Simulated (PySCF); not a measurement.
# WSH₂: singlet, from a trigonal pyramidal start

Where does singlet WSH₂ go from a trigonal pyramidal start, is the end point a minimum, and what are its modes, charges and moments?

The runs use PySCF 2.14.0; PBE0, basis W def2-TZVP with ECP60, S def2-TZVP, H def2-TZVP, scalar-relativistic core potentials, no spin–orbit coupling, density fitting.

**1. Where the work starts**

4 atoms, charge 0, spin multiplicity 1.

Bond lengths: W1–S2 2.140 Å, W1–H3 1.690 Å, W1–H4 1.690 Å. Angles: S2–W1–H3 99.8°, S2–W1–H4 99.8°, H3–W1–H4 99.8°.

Z-matrix (Å, degrees; charge 0 multiplicity 1):
```
W
S  1 2.1401
H  1 1.6900 2 99.75
H  1 1.6900 2 99.75 3 -101.77
```

**2. Relaxing the singlet from the trigonal pyramidal start**

One driver script runs all steps and calls PySCF; scf.py shows how it sets up the SCF of each step. The optimiser is the driver's own. Before each start the driver seeks the lowest SCF state from one or more starting densities and follows internal instabilities, so scf.py alone need not reach the same state.

The program finds Cs symmetry in the start, which this walk keeps. The walk stops when the largest gradient is under 0.0003 Eh/bohr and the energy has settled too.

File scf.py:

```python
from pyscf import gto, scf, dft
mol = gto.M(atom='''
W      0.135152     0.234088    -0.154730
S     -0.809636    -1.402318     0.849970
H      1.627360     0.234087     0.638670
H     -0.610943     1.526383     0.638671''',
    basis={'W': 'def2-TZVP', 'S': 'def2-TZVP', 'H': 'def2-TZVP'},
    ecp={'W': 'def2-TZVP'},
    charge=0, spin=0)
mf = dft.RKS(mol, xc='PBE0')
mf.grids.atom_grid = (50, 194)
aux = {'W': 'def2-universal-JKFIT', 'S': 'def2-universal-JKFIT', 'H': 'def2-universal-JKFIT'}
mf = mf.density_fit(auxbasis=aux)
mf.kernel()
```

Energy and gradient, step by step:

```
step  energy (Eh)  change (kJ/mol)  largest symmetric gradient (Eh/bohr)
   0  -466.266787             0.00                               0.03138
   1  -466.271092           -11.30                               0.00757
   2  -466.272483           -14.95                               0.00876
   3  -466.273444           -17.48                               0.00379
   4  -466.273615           -17.93                               0.00190
   5  -466.273636           -17.98                               0.00104
   6  -466.273646           -18.01                               0.00014
   7  -466.273646           -18.01                               0.00008
```

The walk needed 9 s of wall time on 4 threads, shared host.

After 7 steps and 18.0 kJ/mol it ends at Cs: W–H 1.705 Å (×2), W–S 2.066 Å; H–W–H 118.4°, H–W–S 102.1° (×2).

**3. Frequencies**

The point is checked on the finer grid, and tightened if its gradient asks for it. The Hessian and the dipole derivatives come from central differences of analytic gradients, with steps of 0.01 bohr.

scf.py, as its differences from that of step 2:

```diff
@@ -3,4 +3,4 @@
-W      0.135152     0.234088    -0.154730
-S     -0.809636    -1.402318     0.849970
-H      1.627360     0.234087     0.638670
-H     -0.610943     1.526383     0.638671''',
+W      0.135802     0.235214    -0.125596
+S     -0.811377    -1.405334     0.699080
+H      1.727804     0.062946     0.459797
+H     -0.809377     1.527801     0.459798''',
@@ -11 +11 @@
-mf.grids.atom_grid = (50, 194)
+mf.grids.atom_grid = (75, 302)
```

This SCF starts from the last density.

Log of the central SCF (cycles and frontier levels):

```text
init E= -466.273597716719
  HOMO = -0.201884006105573  LUMO = -0.109738057590282  gap/eV = 2.50742
cycle= 1 E= -466.273597715737  delta_E= 9.82e-10  |g|= 6.46e-05  |ddm|= 6.79e-05
  HOMO = -0.201903129265403  LUMO = -0.109752716732387  gap/eV = 2.50754
cycle= 2 E= -466.273597703579  delta_E= 1.22e-08  |g|= 0.000218  |ddm|= 0.000203
  HOMO = -0.201888355780568  LUMO = -0.109741324664071  gap/eV = 2.50745
cycle= 3 E= -466.273597716941  delta_E= -1.34e-08  |g|= 3.29e-06  |ddm|= 0.000158
  HOMO = -0.201888194419595  LUMO = -0.109741186520258  gap/eV = 2.50745
cycle= 4 E= -466.273597716953  delta_E= -1.21e-11  |g|= 1.62e-06  |ddm|= 6.67e-06
  HOMO = -0.201888338358444  LUMO = -0.109741300018121  gap/eV = 2.50745
Extra cycle  E= -466.273597716962  delta_E= -9.55e-12  |g|= 1.62e-06  |ddm|= 9.82e-06
converged SCF energy = -466.273597716962
```

The whole step took 20 s.

Geometry: Cs; W–H 1.705 Å (×2), W–S 2.066 Å; H–W–H 118.4°, H–W–S 102.2° (×2).

Modes, for the most abundant isotopes:

```csv
symmetry,ω (cm⁻¹),IR (km/mol),μ (u),type
a',449,41.5,1.06,bend
a'',545,26.3,1.05,bend
a',590,46.7,8.55,mixed
a',779,41.4,1.09,bend
a'',1999,222,1.02,stretch
a',2005,72.5,1.01,stretch
```

Every mode is real; the point is a minimum.

Properties at this point:

```yaml
Dipole_moment: 2.27 D
Highest_occupied_level: -5.49 eV
Lowest_empty_level: -2.99 eV
Rotational_constants: 3.022, 0.1424, 0.1388 cm⁻¹
Zero-point_energy: 38.1 kJ/mol
Principal_polarisabilities: 50.9, 73.6, 82.6 bohr³
Atomisation_energy_without_zero-point_energy: 1018 kJ/mol
Principal_traceless_quadrupole_moments_about_the_centre_of_mass: -4.70, -0.85, 5.55 D Å
Entropy_at_298.15_K_and_1_bar: 280.0 J/(mol K)
Heat_capacity_Cp_at_298.15_K: 51.1 J/(mol K)
Enthalpy_at_298.15_K_above_0_K: 11.78 kJ/mol
Rotational_symmetry_number: 1
```

Charges (e) and bond orders:

```json
{"atom": "W1", "Mulliken": "0.38", "Löwdin": "-0.05", "polar tensor": "0.81", "Mayer order to W1": "–"}
{"atom": "S2", "Mulliken": "-0.19", "Löwdin": "0.24", "polar tensor": "-0.39", "Mayer order to W1": "2.55"}
{"atom": "H3,4", "Mulliken": "-0.09", "Löwdin": "-0.09", "polar tensor": "-0.21", "Mayer order to W1": "0.98"}
```

Mulliken populations on W1 (outside its core potential): s 2.93, p 6.31, d 4.34, f 0.03.

**4. Stability of the closed shell**

At the lowest minimum the closed shell is tested against spin polarisation, on the (50, 194) grid. It is unstable: an open-shell solution lies lower. That solution was not followed to a minimum here.

**5. Results**

```
                            quantity                                                           value
                             minimum  singlet, Cs (closed shell, unstable towards spin polarisation)
                            geometry  W–H 1.705 Å (×2), W–S 2.066 Å; H–W–H 118.4°, H–W–S 102.2° (×2)
                  wavenumbers (cm⁻¹)  449 (a'), 545 (a''), 590 (a'), 779 (a'), 1999 (a''), 2005 (a')
                       dipole moment                                                          2.27 D
highest occupied, lowest empty level                                                 -5.49, -2.99 eV
           polar-tensor charge of W1                                                         +0.81 e
                   zero-point energy                                                     38.1 kJ/mol
```

What this shows: The molecule stays Cs, as typed, and the end point is a minimum. The strongest infrared band lies at 1999 cm⁻¹ (a'', stretch). Other starts or spin states, not run here, may lie lower. A stability analysis at the minimum finds the closed shell unstable towards spin polarisation: an open-shell solution lies lower, and these values are not those of the lowest state. With an element this heavy the missing spin–orbit coupling can shift these numbers.

The search up to here took 33 s.
